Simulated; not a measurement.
# InWS3: a trial structure relaxed, part 2 of 3

Aim: relax a trial structure of InWS3 and see where it ends.

DFT PBE, scalar-relativistic, plane waves, PAW. Earlier steps stand in the parts before.

### Step 3. Coarse relaxation

input.yaml reads:

```yaml
crystal:
  lattice:
    - [4.98571773, 0.0, 0.0]
    - [0.0, 4.98571773, 0.0]
    - [0.0, 0.0, 4.98571773]
  atoms:
    - { symbol: In, position: [0.5, 0.5, 0.5] }
    - { symbol: W, position: [0.0, 0.0, 0.0] }
    - { symbol: S, position: [0.5, 0.0, 0.0] }
    - { symbol: S, position: [0.0, 0.5, 0.0] }
    - { symbol: S, position: [0.0, 0.0, 0.5] }
basis:
  ecutwfc: 420
kpoints:
  mp_grid: { grid: [4, 4, 4] }
hamiltonian:
  xc: pbe
scf:
  occupations: { method: gaussian, width: 0.1 }
  lower_state_search: "off"
output:
  forces: true
  stress: true
  eigenvalues: true
  populations: true
magnetization:
  spin_polarized: true
relax:
  adjacent_minimum: "off"
  f_tol: 0.04
  max_steps: 70
  cell: { stress_tol: 0.4 }
```

The run is started by

```console
$ dft run input.yaml --threads 1 --pin off --max-ram 2560MiB --backend cpu --events-out ev --progress --plain --runs-dir out
```

What it wrote:

```text
Warning: RAYON_NUM_THREADS=1 ignored (pool sized by the plan → 1); use --threads N
band count auto-derived: 30 (N_el = 45.0; filled up to band 23; 28 by the electrons, moments and atoms)
Engine: dft, x86_64-unknown-linux-gnu
Pseudopotentials: kind: paw
Pseudopotential: In, paw, valence charge 13, recommended cutoff 420 eV (normal), In.paw
Pseudopotential: W, paw, valence charge 14, recommended cutoff 420 eV (normal), W.paw
Pseudopotential: S, paw, valence charge 6, recommended cutoff 420 eV (normal), S.paw
Functional definition: PBE
  parameter kappa = 0.804
  parameter beta = 0.06672455060314922
  exchange = pbe_x(kappa = kappa, mu = beta*pi^2/3)
  correlation = pbe_c(beta = beta)
Crystal: 5 atoms, lattice volume = 123.932 Å³
Basis set: ecut = 420 eV, 2469 PW (Γ), exchange–correlation on 72×72×72 points (8 copies of the dense FFT grid, shifted against one another)
Bands: 30, of which v1, the nominal top of the filled ones, is band 23 counted from 1 (22 counted from 0)
Symmetry: 48 space group operations
Space group: Pm-3m (ITA 221), of the structure as read, at distance tolerance 5.0e-5 Å
k-points: 10 of 64
Non-local potential: In, projectors of the file, l = 0: 2, l = 1: 2, l = 2: 2, l = 3: 2
Non-local potential: W, projectors of the file, l = 0: 3, l = 1: 2, l = 2: 2, l = 3: 1
Non-local potential: S, projectors of the file, l = 0: 2, l = 1: 2, l = 2: 2
PAW form: soft (Blöchl's): semilocal exchange-correlation on the pseudo side does not see the compensation charge
PAW one-centre angular grid: In, 590 points (default); XC on 64 Gauss nodes
PAW one-centre angular grid: W, 590 points (default); XC on 64 Gauss nodes
PAW one-centre angular grid: S, 110 points (default); XC on 64 Gauss nodes
Initial density: superposition of atomic densities (chi_scale 0.1, normalization cell, long waves kept (reshape's long-wave potential 0.02 eV rms))
Initial wavefunctions: pseudopotential atomic-orbital guess
Functional: x = pbe(κ = 0.804, μ = 0.2195149727645171), c = pbe(β = 0.06672455060314922)
SCF iter   1: F=—  HF=-18690.967774 eV  |F-HF|=—  |Δ(HF+E_count)|=         —  Δρ=2.83e-2 (↑2.83e-2 ↓2.83e-2)  dr2=9.00e0  dr2_m=0.00e0  M=0.000 μB ∫|m|=0.000 μB  β_m=0.30  ethr=3.10e-3  ⟨swp⟩=6.8  Hψ=1404  notcnv=0
preconditioner: auto → Kerker (q_TF=auto, 2.304 Å⁻¹)  [metal: Δε(μ)=0.045 eV  Ē_g=10.898 eV  σ=0.100 eV  W_gap=0.24  n_scr=26 (ndim 8)  ℏωp=20.3 eV  f_vac=0.000  D(μ)=7.94/eV (n_scr^D=80)]
spin=Collinear: Kerker preconditioning applied to the charge; magnetization (m = ρ↑ − ρ↓) channel mixes plain (no charge-response kernel on spin).
SCF iter   2: F=—  HF=-18689.527004 eV  |F-HF|=—  |Δ(HF+E_count)|=    1.44e0  Δρ=1.51e-2 (↑1.51e-2 ↓1.51e-2)  dr2=2.38e0  dr2_m=0.00e0  M=0.000 μB ∫|m|=0.000 μB  β_m=0.45  ethr=3.10e-3  ⟨swp⟩=3.1  Hψ=564  notcnv=0  defer=9
SCF iter   3: F=—  HF=-18684.087979 eV  |F-HF|=—  |Δ(HF+E_count)|=    5.44e0  Δρ=6.38e-2 (↑6.38e-2 ↓4.43e-2)  dr2=1.04e1  dr2_m=2.45e0  M=6.347 μB ∫|m|=6.351 μB  ethr=3.10e-3  ⟨swp⟩=3.5  Hψ=553  notcnv=0  defer=11
Mixer restart at iter 3: flushing history
SCF iter   4: F=—  HF=-18687.899616 eV  |F-HF|=—  |Δ(HF+E_count)|=         —  Δρ=3.18e-2 (↑2.72e-2 ↓3.18e-2)  dr2=1.34e0  dr2_m=8.49e-1  M=2.118 μB ∫|m|=2.202 μB  β_m=0.45  ethr=3.10e-3  ⟨swp⟩=4.2  Hψ=1495  notcnv=0  defer=13
SCF iter   5: F=—  HF=-18688.507941 eV  |F-HF|=—  |Δ(HF+E_count)|=   6.08e-1  Δρ=2.65e-2 (↑2.65e-2 ↓2.24e-2)  dr2=4.51e-1  dr2_m=6.41e-1  M=1.003 μB ∫|m|=1.177 μB  β_m=0.58  ethr=2.97e-3  ⟨swp⟩=2.0  Hψ=883  notcnv=0  defer=27
SCF iter   6: F=—  HF=-18688.917530 eV  |F-HF|=—  |Δ(HF+E_count)|=   4.10e-1  Δρ=1.15e-2 (↑1.14e-2 ↓1.15e-2)  dr2=2.64e-2  dr2_m=1.44e-1  M=0.928 μB ∫|m|=1.014 μB  β_m=0.75  ethr=1.00e-3  ⟨swp⟩=2.2  Hψ=929  notcnv=0  defer=34
SCF iter   7: F=—  HF=-18689.103721 eV  |F-HF|=—  |Δ(HF+E_count)|=   1.86e-1  Δρ=2.03e-3 (↑2.03e-3 ↓1.49e-3)  dr2=1.41e-2  dr2_m=2.06e-3  M=0.616 μB ∫|m|=0.626 μB  β_m=0.87  ethr=5.86e-5  ⟨swp⟩=2.2  Hψ=1203  notcnv=0  defer=31
SCF iter   8: F=—  HF=-18689.104593 eV  |F-HF|=—  |Δ(HF+E_count)|=   8.73e-4  Δρ=3.00e-4 (↑2.92e-4 ↓3.00e-4)  dr2=7.37e-4  dr2_m=3.29e-5  M=0.621 μB ∫|m|=0.628 μB  β_m=0.94  ethr=3.14e-5  ⟨swp⟩=2.1  Hψ=771  notcnv=0  defer=26
SCF iter   9: F=—  HF=-18689.104623 eV  |F-HF|=—  |Δ(HF+E_count)|=   2.99e-5  Δρ=1.99e-4 (↑1.99e-4 ↓1.61e-4)  dr2=1.97e-4  dr2_m=1.97e-5  M=0.621 μB ∫|m|=0.628 μB  β_m=0.97  ethr=1.64e-6  ⟨swp⟩=2.4  Hψ=820  notcnv=0  defer=26
SCF iter  10: F=—  HF=-18689.104631 eV  |F-HF|=—  |Δ(HF+E_count)|=   7.76e-6  Δρ=2.95e-5 (↑2.95e-5 ↓2.42e-5)  dr2=4.07e-6  dr2_m=2.93e-7  M=0.620 μB ∫|m|=0.627 μB  β_m=0.98  ethr=4.37e-7  ⟨swp⟩=2.3  Hψ=791  notcnv=0  defer=26
SCF iter  11: F=—  HF=-18689.104559 eV  |F-HF|=—  |Δ(HF+E_count)|=   7.18e-5  Δρ=2.04e-5 (↑2.04e-5 ↓1.77e-5)  dr2=9.95e-7  dr2_m=3.04e-7  M=0.620 μB ∫|m|=0.627 μB  β_m=0.95  ethr=9.04e-9  ⟨swp⟩=2.0  Hψ=934  notcnv=0  defer=27
iter 12 did not close the SCF: its close was put off for a magnetic moment that had not settled (scf_convergence_deferred on its scf_iter line)
SCF iter  12: F=-18689.104559 eV  HF=-18689.104559 eV  |F-HF|=4.73e-10  |Δ(HF+E_count)|=   2.41e-7  Δρ=5.31e-6 (↑5.31e-6 ↓3.72e-6)  dr2=4.23e-8  dr2_m=1.62e-8  M=0.620 μB ∫|m|=0.627 μB  β_m=0.97  ethr=2.22e-10  ⟨swp⟩=8.6  Hψ=2694  notcnv=0
iter 13 did not close the SCF: its close was put off for a magnetic moment that had not settled (scf_convergence_deferred on its scf_iter line)
SCF iter  13: F=-18689.104559 eV  HF=-18689.104559 eV  |F-HF|=2.61e-9  |Δ(HF+E_count)|=   2.32e-8  Δρ=1.01e-6 (↑1.01e-6 ↓9.43e-7)  dr2=2.36e-9  dr2_m=6.94e-10  M=0.620 μB ∫|m|=0.627 μB  β_m=0.98  ethr=9.41e-11  ⟨swp⟩=1.6  Hψ=1839  notcnv=0
SCF iter  14: F=-18689.104559 eV  HF=-18689.104559 eV  |F-HF|=1.07e-9  |Δ(HF+E_count)|=   3.30e-9  Δρ=4.46e-7 (↑4.16e-7 ↓4.46e-7)  dr2=1.69e-9  dr2_m=6.65e-11  M=0.620 μB ∫|m|=0.627 μB  ethr=5.24e-12  ⟨swp⟩=1.0  Hψ=1638  notcnv=0
SCF 1 converged in 14 iterations: F = -18689.104559 eV  dr2 = 1.69e-9
relax step   1: F+E_penalty+E_count = -18689.10455939 eV  Δ(F+E_penalty+E_count) = +0.000e0 eV  max|allowed force component| = 5.167e-30 eV/Å  Δτ_max = 0.0000 Å  P = -9.254 GPa  Ω = 123.932 Å³  (14 SCF iters, dr2 threshold 1.00e-7 eV, accepted)
Crystal: 5 atoms, lattice volume = 106.599 Å³
Basis set: ecut = 420 eV, 2103 PW (Γ), exchange–correlation on 72×72×72 points (8 copies of the dense FFT grid, shifted against one another)
Initial density: handed on by an earlier stage of this run
Initial wavefunctions: those handed on with the density
iter 1 solved again at ethr=1.36e-4 eV; its pass at ethr=3.10e-3 eV (dr2=6.12e-2 eV) is discarded
SCF iter   1: F=—  HF=-18689.628751 eV  |F-HF|=—  |Δ(HF+E_count)|=         —  Δρ=3.57e-3 (↑3.31e-3 ↓3.57e-3)  dr2=6.10e-2  dr2_m=6.89e-4  M=0.589 μB ∫|m|=0.593 μB  β_m=0.30  ethr=1.36e-4  ⟨swp⟩=1.0  Hψ=3160  notcnv=0
preconditioner: auto → Kerker (q_TF=auto, 2.363 Å⁻¹)  [metal: Δε(μ)=0.095 eV  Ē_g=10.662 eV  σ=0.100 eV  W_gap=0.49  n_scr=26 (ndim 8)  ℏωp=21.9 eV  f_vac=0.000  D(μ)=4.58/eV (n_scr^D=32)]
spin=Collinear: Kerker preconditioning applied to the charge; magnetization (m = ρ↑ − ρ↓) channel mixes plain (no charge-response kernel on spin).
SCF iter   2: F=—  HF=-18689.620449 eV  |F-HF|=—  |Δ(HF+E_count)|=   8.30e-3  Δρ=2.55e-3 (↑2.52e-3 ↓2.55e-3)  dr2=3.02e-2  dr2_m=3.60e-4  M=0.593 μB ∫|m|=0.597 μB  β_m=0.65  ethr=1.35e-4  ⟨swp⟩=1.0  Hψ=600  notcnv=0
SCF iter   3: F=—  HF=-18689.611542 eV  |F-HF|=—  |Δ(HF+E_count)|=   8.91e-3  Δρ=5.37e-4 (↑5.21e-4 ↓5.37e-4)  dr2=2.64e-3  dr2_m=2.36e-6  M=0.600 μB ∫|m|=0.604 μB  β_m=0.66  ethr=6.72e-5  ⟨swp⟩=2.7  Hψ=967  notcnv=0
SCF iter   4: F=—  HF=-18689.611241 eV  |F-HF|=—  |Δ(HF+E_count)|=   3.01e-4  Δρ=2.53e-4 (↑2.39e-4 ↓2.53e-4)  dr2=2.63e-4  dr2_m=2.51e-6  M=0.603 μB ∫|m|=0.607 μB  β_m=0.83  ethr=5.86e-6  ⟨swp⟩=1.9  Hψ=735  notcnv=0
SCF iter   5: F=—  HF=-18689.611401 eV  |F-HF|=—  |Δ(HF+E_count)|=   1.59e-4  Δρ=5.38e-5 (↑5.38e-5 ↓5.04e-5)  dr2=1.82e-5  dr2_m=6.20e-8  M=0.604 μB ∫|m|=0.608 μB  β_m=0.89  ethr=5.84e-7  ⟨swp⟩=2.4  Hψ=903  notcnv=0
SCF iter   6: F=—  HF=-18689.611420 eV  |F-HF|=—  |Δ(HF+E_count)|=   1.95e-5  Δρ=1.89e-5 (↑1.89e-5 ↓1.87e-5)  dr2=1.55e-6  dr2_m=1.29e-9  M=0.604 μB ∫|m|=0.608 μB  β_m=0.95  ethr=4.04e-8  ⟨swp⟩=2.1  Hψ=834  notcnv=0
SCF iter   7: F=-18689.611423 eV  HF=-18689.611423 eV  |F-HF|=5.94e-8  |Δ(HF+E_count)|=   2.52e-6  Δρ=5.46e-6 (↑5.46e-6 ↓5.30e-6)  dr2=1.76e-7  dr2_m=1.35e-10  M=0.604 μB ∫|m|=0.608 μB  ethr=1.11e-9  ⟨swp⟩=6.0  Hψ=2451  notcnv=0
SCF 2 converged in 7 iterations: F = -18689.611423 eV  dr2 = 1.76e-7
relax step   2: F+E_penalty+E_count = -18689.61142267 eV  Δ(F+E_penalty+E_count) = -5.069e-1 eV  max|allowed force component| = 4.546e-30 eV/Å  Δτ_max = 0.0000 Å  P = +1.547 GPa  Ω = 106.599 Å³  energy of the carried Pulay correction = +2.329e-3 eV  (7 SCF iters, dr2 threshold 5.00e-7 eV, accepted)
Crystal: 5 atoms, lattice volume = 108.776 Å³
iter 1 solved again at ethr=4.61e-6 eV; its pass at ethr=3.10e-3 eV (dr2=2.07e-3 eV) is discarded
SCF iter   1: F=—  HF=-18689.619152 eV  |F-HF|=—  |Δ(HF+E_count)|=         —  Δρ=5.74e-4 (↑5.10e-4 ↓5.74e-4)  dr2=2.03e-3  dr2_m=1.36e-5  M=0.609 μB ∫|m|=0.614 μB  β_m=0.30  ethr=4.61e-6  ⟨swp⟩=1.2  Hψ=3187  notcnv=0
preconditioner: auto → Kerker (q_TF=auto, 2.355 Å⁻¹)  [metal: Δε(μ)=0.084 eV  Ē_g=10.545 eV  σ=0.100 eV  W_gap=0.43  n_scr=26 (ndim 8)  ℏωp=21.7 eV  f_vac=0.000  D(μ)=4.43/eV (n_scr^D=32)]
spin=Collinear: Kerker preconditioning applied to the charge; magnetization (m = ρ↑ − ρ↓) channel mixes plain (no charge-response kernel on spin).
SCF iter   2: F=—  HF=-18689.618887 eV  |F-HF|=—  |Δ(HF+E_count)|=   2.65e-4  Δρ=3.91e-4 (↑3.78e-4 ↓3.91e-4)  dr2=8.64e-4  dr2_m=7.45e-6  M=0.609 μB ∫|m|=0.613 μB  β_m=0.57  ethr=4.52e-6  ⟨swp⟩=1.0  Hψ=600  notcnv=0
SCF iter   3: F=—  HF=-18689.618658 eV  |F-HF|=—  |Δ(HF+E_count)|=   2.29e-4  Δρ=1.08e-4 (↑1.07e-4 ↓1.08e-4)  dr2=9.41e-5  dr2_m=3.12e-7  M=0.609 μB ∫|m|=0.613 μB  β_m=0.65  ethr=1.92e-6  ⟨swp⟩=2.1  Hψ=896  notcnv=0
SCF iter   4: F=—  HF=-18689.618639 eV  |F-HF|=—  |Δ(HF+E_count)|=   1.91e-5  Δρ=4.01e-5 (↑3.76e-5 ↓4.01e-5)  dr2=7.36e-6  dr2_m=2.70e-8  M=0.608 μB ∫|m|=0.613 μB  β_m=0.82  ethr=2.09e-7  ⟨swp⟩=2.4  Hψ=849  notcnv=0
iter 5 did not close the SCF: its close was put off for a magnetic moment that had not settled (scf_convergence_deferred on its scf_iter line)
SCF iter   5: F=-18689.618644 eV  HF=-18689.618644 eV  |F-HF|=4.59e-7  |Δ(HF+E_count)|=   4.55e-6  Δρ=9.54e-6 (↑9.54e-6 ↓9.14e-6)  dr2=4.89e-7  dr2_m=1.04e-9  M=0.608 μB ∫|m|=0.613 μB  β_m=0.90  ethr=1.11e-9  ⟨swp⟩=3.5  Hψ=2443  notcnv=0
SCF iter   6: F=-18689.618645 eV  HF=-18689.618644 eV  |F-HF|=5.94e-8  |Δ(HF+E_count)|=   5.50e-7  Δρ=3.32e-6 (↑3.29e-6 ↓3.32e-6)  dr2=5.05e-8  dr2_m=3.62e-11  M=0.608 μB ∫|m|=0.613 μB  ethr=1.09e-9  ⟨swp⟩=2.0  Hψ=1897  notcnv=0
SCF 3 converged in 6 iterations: F = -18689.618645 eV  dr2 = 5.05e-8
relax step   3: F+E_penalty+E_count = -18689.61864456 eV  Δ(F+E_penalty+E_count) = -7.222e-3 eV  max|allowed force component| = 5.213e-30 eV/Å  Δτ_max = 0.0000 Å  P = -0.402 GPa  Ω = 108.776 Å³  energy of the carried Pulay correction = +2.017e-3 eV  (6 SCF iters, dr2 threshold 5.00e-7 eV, accepted)
[... 11 lines left out ...]
relax step   4: F+E_penalty+E_count = -18689.61930019 eV  Δ(F+E_penalty+E_count) = -6.556e-4 eV  max|allowed force component| = 2.150e-29 eV/Å  Δτ_max = 0.0000 Å  P = -0.011 GPa  Ω = 108.320 Å³  energy of the carried Pulay correction = +2.082e-3 eV  (5 SCF iters, dr2 threshold 4.04e-7 eV, accepted)
Basis set: ecut = 420 eV, 2103 PW (Γ), exchange–correlation on 64×64×64 points (8 copies of the dense FFT grid, shifted against one another)
Initial wavefunctions: pseudopotential atomic-orbital guess (no wavefunctions were taken with the density)
iter 1 solved again at ethr=1.09e-7 eV; its pass at ethr=3.10e-3 eV (dr2=4.92e-5 eV) is discarded
SCF iter   1: F=—  HF=-18689.617339 eV  |F-HF|=—  |Δ(HF+E_count)|=         —  Δρ=9.42e-5 (↑9.42e-5 ↓9.35e-5)  dr2=5.84e-6  dr2_m=1.46e-8  M=0.608 μB ∫|m|=0.612 μB  β_m=0.30  ethr=1.09e-7  ⟨swp⟩=3.0  Hψ=4250  notcnv=0
spin=Collinear: Kerker preconditioning applied to the charge; magnetization (m = ρ↑ − ρ↓) channel mixes plain (no charge-response kernel on spin).
SCF iter   2: F=—  HF=-18689.617343 eV  |F-HF|=—  |Δ(HF+E_count)|=   4.29e-6  Δρ=6.61e-5 (↑6.61e-5 ↓6.55e-5)  dr2=2.72e-6  dr2_m=7.37e-9  M=0.608 μB ∫|m|=0.612 μB  β_m=0.58  ethr=1.30e-8  ⟨swp⟩=1.6  Hψ=700  notcnv=0
SCF iter   3: F=—  HF=-18689.617345 eV  |F-HF|=—  |Δ(HF+E_count)|=   1.80e-6  Δρ=9.90e-6 (↑9.90e-6 ↓9.82e-6)  dr2=1.18e-7  dr2_m=1.37e-10  M=0.608 μB ∫|m|=0.612 μB  β_m=0.75  ethr=6.04e-9  ⟨swp⟩=2.0  Hψ=914  notcnv=0
SCF iter   4: F=—  HF=-18689.617345 eV  |F-HF|=—  |Δ(HF+E_count)|=   3.48e-8  Δρ=8.61e-7 (↑8.37e-7 ↓8.61e-7)  dr2=5.65e-9  dr2_m=2.77e-12  M=0.608 μB ∫|m|=0.612 μB  β_m=0.85  ethr=2.63e-10  ⟨swp⟩=2.0  Hψ=949  notcnv=0
SCF iter   5: F=-18689.617345 eV  HF=-18689.617345 eV  |F-HF|=8.84e-10  |Δ(HF+E_count)|=  7.31e-10  Δρ=4.06e-7 (↑4.06e-7 ↓4.02e-7)  dr2=1.39e-9  dr2_m=3.21e-13  M=0.608 μB ∫|m|=0.612 μB  ethr=7.11e-12  ⟨swp⟩=4.8  Hψ=1936  notcnv=0
SCF 5 converged in 5 iterations: F = -18689.617345 eV  dr2 = 1.39e-9
relax step   5: F+E_penalty+E_count = -18689.61734495 eV  Δ(F+E_penalty+E_count) = +1.955e-3 eV  max|allowed force component| = 1.173e-29 eV/Å  Δτ_max = 0.0000 Å  P = -0.017 GPa  Ω = 108.320 Å³  stress off target by 1.71e-2 GPa  SCF on the basis re-selected at this cell (its energy is not comparable with the rows above)  (5 SCF iters)
basis re-selected at this cell: Δ(F+E_penalty+E_count) = +1.955e-3 eV, ΔP = -0.006 GPa vs the last step (what re-selecting the basis moved, of the pressure what is left beyond the Pulay correction that the steps carried, after the strain that the cell walked since its last selection, with what the two solves' SCF thresholds leave and, on support functions, any second-order correction that the steps lacked; it is no measure of the basis error at this ecutwfc). The dense FFT grid was sized anew with the basis: this SCF ran on 32×32×32 points, the steps before it on 36×36×36, so part of this shift can come from that change (see relax.cell in the input reference). This SCF's stress stands 1.71e-2 GPa from its target on what of the cell is left free (relax.cell.stress_tol is 4.00e-1 GPa) and its largest allowed force component is 1.17e-29 eV/Å (relax.f_tol is 4.00e-2 eV/Å): within both
SCF converged after 5 iterations
Magnetization: 0.6076 μB (22.8038 up, 22.1962 down)
Absolute magnetization: 0.6105 μB (∫|ρ↑−ρ↓|, with the PAW one-centre terms)
Spin contamination: 0.0033 ħ² per cell (⟨S²⟩ above its minimum at these occupations)
Per-site moments (μB) at R_I (Å): [(0.0037364343766592137, 1.390415774659391), (0.28274407377371175, 0.983172422930402), (0.03464392209153488, 0.983172422930402), (0.03464392209153472, 0.983172422930402), (0.03464392209153508, 0.9831724229304023)]
Free energy (F): -18689.617345 eV
Harris-Foulkes:  -18689.617345 eV  (|F-HF|=8.84e-10)
Internal energy: -18689.595147 eV  (E = F + TS)
E sigma→0 (E₀):  -18689.606246 eV
Entropy (-TS):   -0.022198 eV (-4.440 meV/atom)
Fermi energy:    8.988188 eV
--- Per-component energies (eV) ---
  E_band       = -278.028218
  E_kinetic    = 1008.250160
  E_local      = -2736.986484  (includes V_loc(G=0)·N_el)
  E_nonlocal   = 451.003640
  E_hartree    = 1016.300352
  E_xc         = -773.003282
  E_vxc        = -599.032458  (∫ρ·V_xc dr)
  E_paw        = -14512.451003  (= ΣΔE_a)
  E_vpaw       = -433.864828  (= ΣTr[D̂ρ^β])
  E_aug_tail   = -0.000034  (compensation charges beyond the density's cutoff)
  E_ewald      = -3142.708498
  E_smearing   = -0.022198  (= −TS)
  E_closure    = -0.000000  (closes the sum)
  Σ components = -18689.617345   (vs F -18689.617345, Δ=0.00e0)
--- Forces (eV/Å), atoms counted from 1 ---
  atom   1  In     0.00000000     0.00000000     0.00000000
  atom   2  W      0.00000000     0.00000000     0.00000000
  atom   3  S      0.00000000     0.00000000    -0.00000000
  atom   4  S      0.00000000     0.00000000     0.00000000
  atom   5  S     -0.00000000     0.00000000    -0.00000000
  max |Σ_I F_I| component: 3.08e-29 eV/Å
--- Stress (GPa, compression-positive) ---
       -0.017077      -0.000000      -0.000000
       -0.000000      -0.017077      -0.000000
       -0.000000      -0.000000      -0.017077
  P = ⅓ Tr σ = -0.0171 GPa (-0.171 kbar)
--- Band table (eV; the first three rows and the last of 20) ---
  k-point 0 ↑: bands = ["-66.5642", "-30.8058", "-30.8058", "-30.8058", "-5.4558", "-5.1544", "-5.1544", "-5.1150", "-5.1150", "-5.1150", "-3.7907", "-3.7907", "4.1892", "4.1892", "4.1892", "5.4652", "6.9842", "6.9842", "6.9842", "7.1053", "7.1053", "7.1053", "7.5581", "7.5581", "7.5581", "9.4190", "9.4190", "12.5470", "14.3430", "14.3430"]
  k-point 1 ↑: bands = ["-66.5642", "-30.8083", "-30.8057", "-30.8057", "-5.2200", "-5.1430", "-5.1411", "-5.1186", "-5.1186", "-5.1146", "-3.7962", "-3.7685", "3.2014", "4.3377", "4.3377", "4.9219", "5.6834", "5.6834", "6.8652", "7.0023", "7.4620", "7.4620", "7.5034", "8.9208", "8.9208", "9.4373", "10.5100", "12.6563", "13.4633", "13.4633"]
  k-point 2 ↑: bands = ["-66.5642", "-30.8108", "-30.8057", "-30.8057", "-5.1320", "-5.1276", "-5.1222", "-5.1222", "-5.1143", "-4.9456", "-3.8019", "-3.7610", "2.5606", "3.9698", "4.7494", "4.7494", "4.8550", "4.8550", "6.6526", "7.0205", "7.5483", "7.5483", "8.6886", "9.4510", "9.9156", "9.9156", "10.2256", "11.8019", "12.8989", "12.8989"]
  k-point 9 ↓: bands = ["-66.3862", "-30.5714", "-30.5714", "-30.5714", "-5.1716", "-5.1716", "-5.1716", "-5.1069", "-5.1069", "-3.4964", "-3.4964", "-3.4964", "1.4300", "3.1566", "3.1566", "3.3419", "3.3419", "3.3419", "5.3003", "8.5885", "8.5885", "8.5885", "10.1600", "10.1600", "10.1600", "14.8271", "14.8271", "14.8271", "14.8446", "14.8446"]
--- Relaxed structure (4 steps of the walk, 4 accepted, 1 SCFs on fresh bases) ---
  F+E_penalty+E_count = -18689.61734495 eV   max|allowed force component| = 1.173e-29 eV/Å   (the final SCF, on the basis selected at the relaxed cell)
  cell:  # Å, volume = 108.3196 Å³
    - [4.766896596026192, -1.925929944387236e-34, -2.69630192214213e-33]
    - [-6.419766481290789e-35, 4.766896596026192, -3.209883240645393e-35]
    - [-2.4395112628904986e-33, -3.209883240645393e-35, 4.766896596026193]
  atoms:
    - { symbol: In, position: [0.49999999999999994, 0.49999999999999994, 0.5] }
    - { symbol: W, position: [9.657235169954217e-36, 2.4143087924794693e-37, 6.438156779994047e-37] }
    - { symbol: S, position: [0.49999999999999994, 2.4143087925098808e-37, -1.1669159163703876e-36] }
    - { symbol: S, position: [1.1266774364941659e-35, 0.49999999999999994, -1.1669159163709362e-36] }
    - { symbol: S, position: [1.448585275492679e-35, 2.4143087925041744e-37, 0.5] }
--- Löwdin populations: 5 sites ---
  site symbol       q [e]    m [muB]
     0     In     12.7968     0.0216
     1      W     13.3128     0.4288
     2      S      6.2292     0.0482
     3      S      6.2292     0.0482
     4      S      6.2292     0.0482
  spilling = 0.004504 (of n_electrons = 45.000000)
```

Run time: 57 s. Hardware: 1 thread of Intel Xeon at 2.50GHz (Skylake/Cascade Lake), shared host; peak memory 0.46 GiB.

Step by step:

```
step  E - E(step 1) (eV/cell)  largest force component (eV/Å)  pressure (GPa)  volume (Å³)
   1                   0.0000                          0.0000           -9.25       123.93
   2                  -0.5069                          0.0000            1.55       106.60
   3                  -0.5141                          0.0000           -0.40       108.78
   4                  -0.5147                          0.0000           -0.01       108.32
   5                  -0.5128                          0.0000           -0.02       108.32
```

Step 1 is the start. Step 5 repeats the geometry before it on a plane-wave basis chosen anew for that cell, so its energy need not be comparable with the rows above.

|  | before | after | change |
| --- | --- | --- | --- |
| a (Å) | 4.986 | 4.767 | -4.4 % |
| b (Å) | 4.986 | 4.767 | -4.4 % |
| c (Å) | 4.986 | 4.767 | -4.4 % |
| volume (Å³/atom) | 24.79 | 21.66 | -12.6 % |
| shortest distance (Å) | 2.493 | 2.383 | -4.4 % |
| space group (0.01 Å) | Pm-3m | Pm-3m | same |

The run keeps the 48 symmetry operations of the start, so it could not have lowered the symmetry.

Site by site:

```csv
atom,moment in the atom's sphere (μB),Löwdin electrons
In1,0.00,12.80
W2,0.28,13.31
S3,0.03,6.23
S4,0.03,6.23
S5,0.03,6.23
```

The Löwdin counts miss 0.20 of the 45 electrons, which the atomic orbitals do not span, so they are no charges.

(Continued in part 3 of 3.)
